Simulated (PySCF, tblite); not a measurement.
# C4H13ClGeSi2: geometry, infrared bands and NMR shifts

Wanted: the infrared bands and NMR shifts of C4H13ClGeSi2 (`C=CC[Si@](C)([GeH3])[SiH2]Cl`), by calculation.

Computed with tblite 0.8.0 and PySCF 2.14.0, with density-fitted response routines of our own, on a single molecule in the gas phase. Atoms count from 0, in the outputs and in this text.

### 1 The molecule as given

21 atoms, charge 0, multiplicity 1; geometry from: force field or distance geometry start.

Bonds of the start (Å): C0–C1 1.34, C1–C2 1.49, C2–Si3 1.89, Si3–C4 1.85, Si3–Ge5 2.31, Si3–Si6 2.24, Si6–Cl7 2.10, C0–H8 1.09, C0–H9 1.08, C1–H10 1.10, C2–H11 1.10, C2–H12 1.10, C4–H13 1.11, C4–H14 1.11, C4–H15 1.11, Ge5–H16 1.55, Ge5–H17 1.55, Ge5–H18 1.54, Si6–H19 1.46, Si6–H20 1.47.

### 2 Relaxing the molecule with GFN2-xTB

What the job is given:

```
{"job": {"kind": "relax", "xc": "GFN2-xTB", "basis": "xTB"}, "charge": 0, "multiplicity": 1}
C      2.240700     0.674800     1.526300
C      1.840000    -0.499400     1.029000
C      1.362600    -0.660700    -0.367900
Si    -0.453600    -0.163900    -0.535000
C     -1.030800    -0.549200    -2.253100
Ge    -0.749600     2.086500    -0.123900
Si    -1.695800    -1.336500     0.911300
Cl    -1.214200    -0.766100     2.877200
H      2.596100     0.748100     2.549600
H      2.196500     1.572300     0.919400
H      1.909700    -1.386800     1.668400
H      1.964200    -0.051900    -1.066800
H      1.438300    -1.721200    -0.659000
H     -0.905600    -1.632300    -2.465600
H     -2.101300    -0.258600    -2.360800
H     -0.426100     0.035200    -2.972700
H      0.190400     2.901600    -1.051600
H     -0.401600     2.384700     1.359100
H     -2.222600     2.469200    -0.389600
H     -3.112400    -1.061200     0.665300
H     -1.433800    -2.767800     0.739900
```

Run with:

```console
OMP_NUM_THREADS=1 python probes_run.py task.json out
```

One launch serves the whole session: the jobs run in the order shown.

The program printed:

```text
step      E/eV     max force
  0    -683.09323    1.454
  1    -683.22263    0.859
  2    -683.30891    0.879
  3    -683.34875    0.588
  4    -683.39477    0.502
  5    -683.42750    0.577
  6    -683.46337    0.679
  7    -683.49556    0.515
  8    -683.52170    0.486
  9    -683.54072    0.420
 10    -683.55237    0.309
 11    -683.55734    0.192
 12    -683.56077    0.212
 13    -683.56403    0.157
 14    -683.56633    0.108
 15    -683.56770    0.070
 16    -683.56850    0.061
 17    -683.56912    0.051
 18    -683.56973    0.062
 19    -683.57043    0.083
 20    -683.57131    0.111
 21    -683.57240    0.116
 22    -683.57357    0.094
 23    -683.57464    0.074
 24    -683.57551    0.061
 25    -683.57622    0.064
 26    -683.57686    0.056
 27    -683.57750    0.069
 28    -683.57821    0.075
 29    -683.57897    0.071
 30    -683.57969    0.070
 31    -683.58032    0.058
 32    -683.58091    0.086
 33    -683.58155    0.096
 34    -683.58225    0.081
 35    -683.58288    0.049
 36    -683.58336    0.041
 37    -683.58373    0.044
 38    -683.58409    0.048
 39    -683.58447    0.048
 40    -683.58485    0.047
 41    -683.58514    0.040
 42    -683.58533    0.027
 43    -683.58549    0.025
 44    -683.58563    0.028
 45    -683.58577    0.035
 46    -683.58592    0.038
 47    -683.58606    0.031
 48    -683.58624    0.034
 49    -683.58648    0.048
 50    -683.58683    0.056
 51    -683.58724    0.052
 52    -683.58760    0.040
 53    -683.58786    0.037
 54    -683.58808    0.042
 55    -683.58832    0.043
 56    -683.58857    0.036
 57    -683.58880    0.033
 58    -683.58901    0.037
 59    -683.58924    0.037
 60    -683.58946    0.039
 61    -683.58963    0.027
 62    -683.58975    0.025
 63    -683.58985    0.023
 64    -683.58999    0.031
 65    -683.59017    0.037
 66    -683.59038    0.036
 67    -683.59057    0.033
 68    -683.59075    0.029
 69    -683.59096    0.034
 70    -683.59121    0.037
 71    -683.59143    0.034
 72    -683.59156    0.030
 73    -683.59166    0.025
 74    -683.59174    0.019
 75    -683.59184    0.018
 76    -683.59194    0.020
 77    -683.59202    0.017
 78    -683.59208    0.016
 79    -683.59214    0.017
 80    -683.59221    0.026
 81    -683.59233    0.029
 82    -683.59247    0.023
 83    -683.59262    0.022
 84    -683.59276    0.024
 85    -683.59290    0.024
 86    -683.59309    0.027
 87    -683.59329    0.035
 88    -683.59346    0.028
 89    -683.59358    0.030
 90    -683.59370    0.029
 91    -683.59383    0.035
 92    -683.59399    0.041
 93    -683.59412    0.029
 94    -683.59422    0.025
 95    -683.59432    0.030
 96    -683.59447    0.045
 97    -683.59475    0.060
 98    -683.59546    0.058
 99    -683.59588    0.049
100    -683.59620    0.042
101    -683.59654    0.048
102    -683.59680    0.049
103    -683.59714    0.035
104    -683.59728    0.034
105    -683.59745    0.036
106    -683.59760    0.029
107    -683.59778    0.027
108    -683.59791    0.024
109    -683.59797    0.014
110    -683.59800    0.016
111    -683.59805    0.021
112    -683.59812    0.024
113    -683.59825    0.025
114    -683.59836    0.020
115    -683.59844    0.017
116    -683.59849    0.014
117    -683.59852    0.011
118    -683.59855    0.011
119    -683.59858    0.014
120    -683.59863    0.018
121    -683.59870    0.019
122    -683.59879    0.017
123    -683.59887    0.018
124    -683.59893    0.013
125    -683.59897    0.014
126    -683.59902    0.016
127    -683.59908    0.021
128    -683.59916    0.033
129    -683.59927    0.035
130    -683.59941    0.030
131    -683.59954    0.019
132    -683.59959    0.013
133    -683.59961    0.011
134    -683.59963    0.009
```

Hardware: 1 thread of Arm Neoverse N1, shared host.

Step by step: (not every step is listed)

```
step  energy from step 0 (eV)  largest force (eV/Å)
   0                   0.0000                1.4540
   1                  -0.1294                0.8588
   2                  -0.2157                0.8789
   3                  -0.2555                0.5876
   4                  -0.3015                0.5017
   5                  -0.3343                0.5774
   6                  -0.3701                0.6788
   7                  -0.4023                0.5150
   8                  -0.4285                0.4856
  20                  -0.4781                0.1106
  32                  -0.4877                0.0856
  44                  -0.4924                0.0283
  56                  -0.4953                0.0364
  68                  -0.4975                0.0293
  80                  -0.4990                0.0256
  92                  -0.5008                0.0410
 104                  -0.5041                0.0338
 116                  -0.5053                0.0140
 128                  -0.5059                0.0328
 129                  -0.5060                0.0349
 130                  -0.5062                0.0301
 131                  -0.5063                0.0187
 132                  -0.5064                0.0128
 133                  -0.5064                0.0112
 134                  -0.5064                0.0093
```

Distances of close pairs at the start and the end, largest changes first:

```
   bond  before (Å)  after (Å)  change (Å)
Si3–Si6       2.238      2.337      +0.099
Si6–Cl7       2.103      2.028      -0.074
Si3–Ge5       2.307      2.374      +0.067
 Si3–C4       1.853      1.911      +0.058
Ge5–H17       1.552      1.495      -0.057
Ge5–H16       1.552      1.503      -0.049
Ge5–H18       1.545      1.504      -0.040
 C2–Si3       1.890      1.930      +0.040
```

The end geometry stands in the next job.

### 3 Vibrational analysis with GFN2-xTB

What the job is given:

```
{"job": {"kind": "ir", "xc": "GFN2-xTB", "basis": "xTB"}, "charge": 0, "multiplicity": 1}
C      2.437873     0.716959     1.337971
C      1.811602    -0.395025     0.991780
C      1.334720    -0.693930    -0.382356
Si    -0.533835    -0.225454    -0.506789
C     -1.079396    -0.502632    -2.317403
Ge    -0.662310     2.085148     0.020587
Si    -1.768495    -1.562944     0.959694
Cl    -1.906343    -0.556146     2.715257
H      2.738473     0.912793     2.352597
H      2.699013     1.466869     0.607904
H      1.568102    -1.136287     1.742675
H      1.900191    -0.111019    -1.110626
H      1.473612    -1.750002    -0.613960
H     -0.977701    -1.541046    -2.617840
H     -2.119101    -0.219969    -2.452927
H     -0.485603     0.098620    -3.000274
H      0.435838     2.949574    -0.531618
H     -0.673894     2.423332     1.477211
H     -1.901251     2.762522    -0.498565
H     -3.143556    -1.848881     0.544489
H     -1.156858    -2.855539     1.281721
```

The program printed:

```text
mode    cm-1     km/mol
  1       7.0      0.54
  2      28.5      0.05
  3      44.1      0.45
  4      58.4      0.16
  5      78.9      0.30
  6      99.9      0.80
  7     112.8      0.72
  8     117.6      0.56
  9     129.5      4.75
 10     139.3      3.09
 11     152.0     12.83
 12     250.5      6.57
 13     298.4     11.03
 14     355.9      7.67
 15     363.8      9.96
 16     388.7     34.15
 17     415.8      3.91
 18     427.9     25.60
 19     502.8     36.10
 20     562.4      4.08
 21     583.8     29.27
 22     654.8    483.00
 23     714.0     31.96
 24     730.7     38.69
 25     766.2     32.72
 26     786.7    719.25
 27     797.5    175.67
 28     811.7     31.21
 29     822.7     70.59
 30     879.3     31.12
 31     889.8     97.71
 32     893.4    148.01
 33     951.6     11.84
 34    1012.8     16.03
 35    1040.6     20.73
 36    1172.4     45.16
 37    1190.6      2.57
 38    1293.9      6.14
 39    1363.0      9.39
 40    1406.9      4.64
 41    1460.0      2.20
 42    1480.8      1.78
 43    1482.8      0.37
 44    1700.7     26.78
 45    1920.6    240.58
 46    1998.2    466.21
 47    2044.4    454.96
 48    2199.4    312.14
 49    2227.0    154.91
 50    2974.0     24.91
 51    2979.0     21.08
 52    3030.2     19.34
 53    3036.9     11.12
 54    3037.4     25.53
 55    3045.7     43.62
 56    3087.4     23.84
 57    3126.5     37.24
```

The strongest bands and the atoms that carry them (share of the mass-weighted mode):

```
cm⁻¹  km/mol                                   atoms
 655   483.0                      H20 44 %, H19 42 %
 787   719.2  H13 17 %, H17 16 %, H16 15 %, H18 15 %
 798   175.7            H20 29 %, H19 29 %, H14 16 %
1921   240.6            H18 45 %, H16 41 %, H17 13 %
1998   466.2                      H16 51 %, H18 48 %
2044   455.0                                H17 85 %
2199   312.1                      H20 68 %, H19 28 %
2227   154.9                      H19 69 %, H20 29 %
```

### 4 Shielding tensors: PBE0/pcSseg-1

Same as in step 3 but for these lines:

```diff
@@ -1,2 +1,2 @@
-{"job": {"kind": "ir", "xc": "GFN2-xTB", "basis": "xTB"}, "charge": 0, "multiplicity": 1}
+{"job": {"kind": "nmr", "xc": "PBE0", "basis": "pcSseg-1"}, "charge": 0, "multiplicity": 1}
 C      2.437873     0.716959     1.337971
```

Level: GIAO PBE0/pcSseg-1 NMR shielding, non-relativistic, gas phase.

The program printed:

```text
coarse grid: 79416 points
cycle   1  E = -3275.2424626809  dE = -1.412e-01  |g| = 9.449e-01  |ddm| = 4.203e+00
cycle   2  E = -3275.2171434590  dE =  2.532e-02  |g| = 9.436e-01  |ddm| = 1.206e+00
cycle   3  E = -3275.3372187328  dE = -1.201e-01  |g| = 8.098e-02  |ddm| = 7.506e-01
cycle   4  E = -3275.3384487355  dE = -1.230e-03  |g| = 2.761e-02  |ddm| = 1.142e-01
cycle   5  E = -3275.3386547792  dE = -2.060e-04  |g| = 7.466e-03  |ddm| = 3.600e-02
cycle   6  E = -3275.3386668135  dE = -1.203e-05  |g| = 2.962e-03  |ddm| = 9.058e-03
cycle   7  E = -3275.3386691321  dE = -2.319e-06  |g| = 5.782e-04  |ddm| = 3.341e-03
final grid: 163304 points
cycle   8  E = -3275.3386909324  dE = -4.996e-08  |g| = 7.236e-04  |ddm| = 2.755e-03
cycle   9  E = -3275.3386907773  dE =  1.550e-07  |g| = 1.079e-03  |ddm| = 1.569e-03
cycle  10  E = -3275.3386910529  dE = -2.755e-07  |g| = 1.340e-04  |ddm| = 9.596e-04
cycle  11  E = -3275.3386910573  dE = -4.376e-09  |g| = 1.621e-05  |ddm| = 1.228e-04
cycle  12  E = -3275.3386910573  dE = -4.547e-11  |g| = 2.729e-06  |ddm| = 1.815e-05
converged SCF energy = -3275.3386910573

GIAO shielding tensors (ppm)
atom      isotropic    diamagn.    paramagn.     s11        s22        s33       span
  0 C       65.811     254.749    -188.938    -45.808     84.222    159.020    204.828
  1 C       43.600     259.695    -216.095    -79.795     47.077    163.517    243.312
  2 C      158.250     254.345     -96.095    140.138    155.247    179.364     39.226
  3 Si     374.127     881.867    -507.740    342.623    381.377    398.381     55.758
  4 C      189.222     252.681     -63.459    184.078    190.889    192.697      8.619
  5 Ge    1700.043    2758.492   -1058.450   1663.996   1695.215   1740.917     76.921
  6 Si     377.862     878.920    -501.058    327.800    362.095    443.692    115.892
  7 Cl    1044.714    1149.465    -104.751    953.653   1089.514   1090.974    137.321
  8 H       26.485      29.755      -3.270     23.084     25.743     30.627      7.543
  9 H       26.307      32.611      -6.304     21.527     26.040     31.353      9.826
 10 H       25.436      32.693      -7.257     22.890     24.925     28.493      5.603
 11 H       29.670      33.616      -3.946     26.629     27.857     34.524      7.895
 12 H       29.689      32.264      -2.575     26.213     27.541     35.313      9.100
 13 H       31.493      30.523       0.970     26.429     28.719     39.330     12.901
 14 H       31.431      30.331       1.100     26.599     28.916     38.776     12.177
 15 H       31.259      31.212       0.047     26.308     29.336     38.131     11.823
 16 H       28.598      31.448      -2.849     21.789     23.486     40.520     18.730
 17 H       28.360      31.188      -2.828     21.574     24.004     39.502     17.928
 18 H       28.742      30.582      -1.840     22.149     22.885     41.191     19.042
 19 H       26.452      28.488      -2.036     22.067     25.257     32.032      9.965
 20 H       26.308      28.982      -2.674     22.577     24.909     31.437      8.861
```

It took 1.9 min on 1 thread of Arm Neoverse N1, shared host; peak memory 1.1 GiB.

Shifts follow as δ = σ(reference) − σ, with reference shieldings (ppm) from runs at the same level and on the same kind of geometry: 1H TMS 31.72, 13C TMS 186.9, 29Si TMS 349.2, 73Ge GeMe4 1331, 35Cl HCl 950. The references are single molecules in the gas phase. Atoms listed in one row are averaged.

```
        atoms                                  environment  σ (ppm)  δ (ppm)
           C1                                    alkene CH     43.6    143.3
           C0                         terminal =CH2 carbon     65.8    121.1
           C2                 allylic sp3 CH2 bonded to Si    158.2     28.7
           C4                   methyl carbon bonded to Si    189.2     -2.3
          H10                     hydrogen on an alkene CH    25.44     6.28
           H9           hydrogen on a terminal =CH2 carbon    26.31     5.41
          H20       hydrogen on a silicon bonded to Cl, Si    26.31     5.41
          H19       hydrogen on a silicon bonded to Cl, Si    26.45     5.27
           H8           hydrogen on a terminal =CH2 carbon    26.48     5.23
H16, H17, H18         hydrogen on a germanium bonded to Si    28.57     3.15
          H11  hydrogen on an allylic sp3 CH2 bonded to Si    29.67     2.05
          H12  hydrogen on an allylic sp3 CH2 bonded to Si    29.69     2.03
H13, H14, H15     hydrogen on a methyl carbon bonded to Si    31.39     0.32
          Si3                silicon bonded to 2 C, Ge, Si    374.1    -25.0
          Si6                silicon bonded to Cl, Si, 2 H    377.9    -28.7
          Ge5                  germanium bonded to Si, 3 H     1700     -369
          Cl7                        chlorine bonded to Si     1045      -95
```

Charges from the same density, by scheme (e):

```
atoms  Mulliken    IAO  Hirshfeld  ESP fit
   C0     -0.15  -0.33      -0.11    -0.53
   C1     -0.26  -0.13      -0.04    -0.02
   C2     -0.44  -0.51      -0.16    -0.44
  Si3      0.36   0.51       0.23     0.52
   C4     -0.59  -0.69      -0.21    -0.74
  Ge5     -0.10   0.17       0.18    -0.02
  Si6      0.48   0.51       0.25     0.18
  Cl7     -0.32  -0.32      -0.12    -0.20
```

Mayer bond orders: C0–C1 1.96, C1–C2 1.04, C2–Si3 0.89, Si3–C4 0.97, Si3–Ge5 0.89, Si3–Si6 0.87, Si6–Cl7 0.94.

### 5 Results

| quantity | value |
| --- | --- |
| strongest single infrared mode (GFN2-xTB) | 787 cm⁻¹, 719 km/mol |
| zero-point energy (GFN2-xTB) | 91.7 kcal/mol |
| 13C shifts against TMS (PBE0/pcSseg-1) | 143.3, 121.1, 28.7, -2.3 ppm |
| 1H shifts against TMS (PBE0/pcSseg-1, means over atoms taken as alike) | 6.28, 5.41, 5.41, 5.27, 5.23, 3.15, 2.05, 2.03, 0.32 ppm |
| 29Si shifts against TMS (PBE0/pcSseg-1) | -25.0, -28.7 ppm |
| 73Ge shifts against GeMe4 (PBE0/pcSseg-1) | -369 ppm |
| 35Cl shifts against HCl (PBE0/pcSseg-1) | -95 ppm |

What this shows: Over 134 steps the energy fell by 0.506 eV; of the close pairs, Si3–Si6 changed most, 2.238 to 2.337 Å. All 57 modes are real, so the xTB geometry is a minimum. The strongest single mode, at 787 cm⁻¹, has its largest shares on H13, H17, H16 and H18 (the list is cut at 4 atoms). Unscaled tight-binding wavenumbers are off by several per cent, some by more. Its intensities can rank the bands wrongly. The most deshielded carbon is C1 (alkene CH), at 143.3 ppm: as expected for a trigonal carbon in a double bond. The most deshielded hydrogen is H10 (hydrogen on an alkene CH), at 6.28 ppm: a vinylic proton, deshielded by the sp2 carbon and the C=C anisotropy. At PBE0/pcSseg-1: The widest tensor belongs to C1: span 243 ppm, with a paramagnetic part of -216 ppm. Spin-orbit coupling is left out, which matters for shieldings and couplings at and beside the heavy atoms.
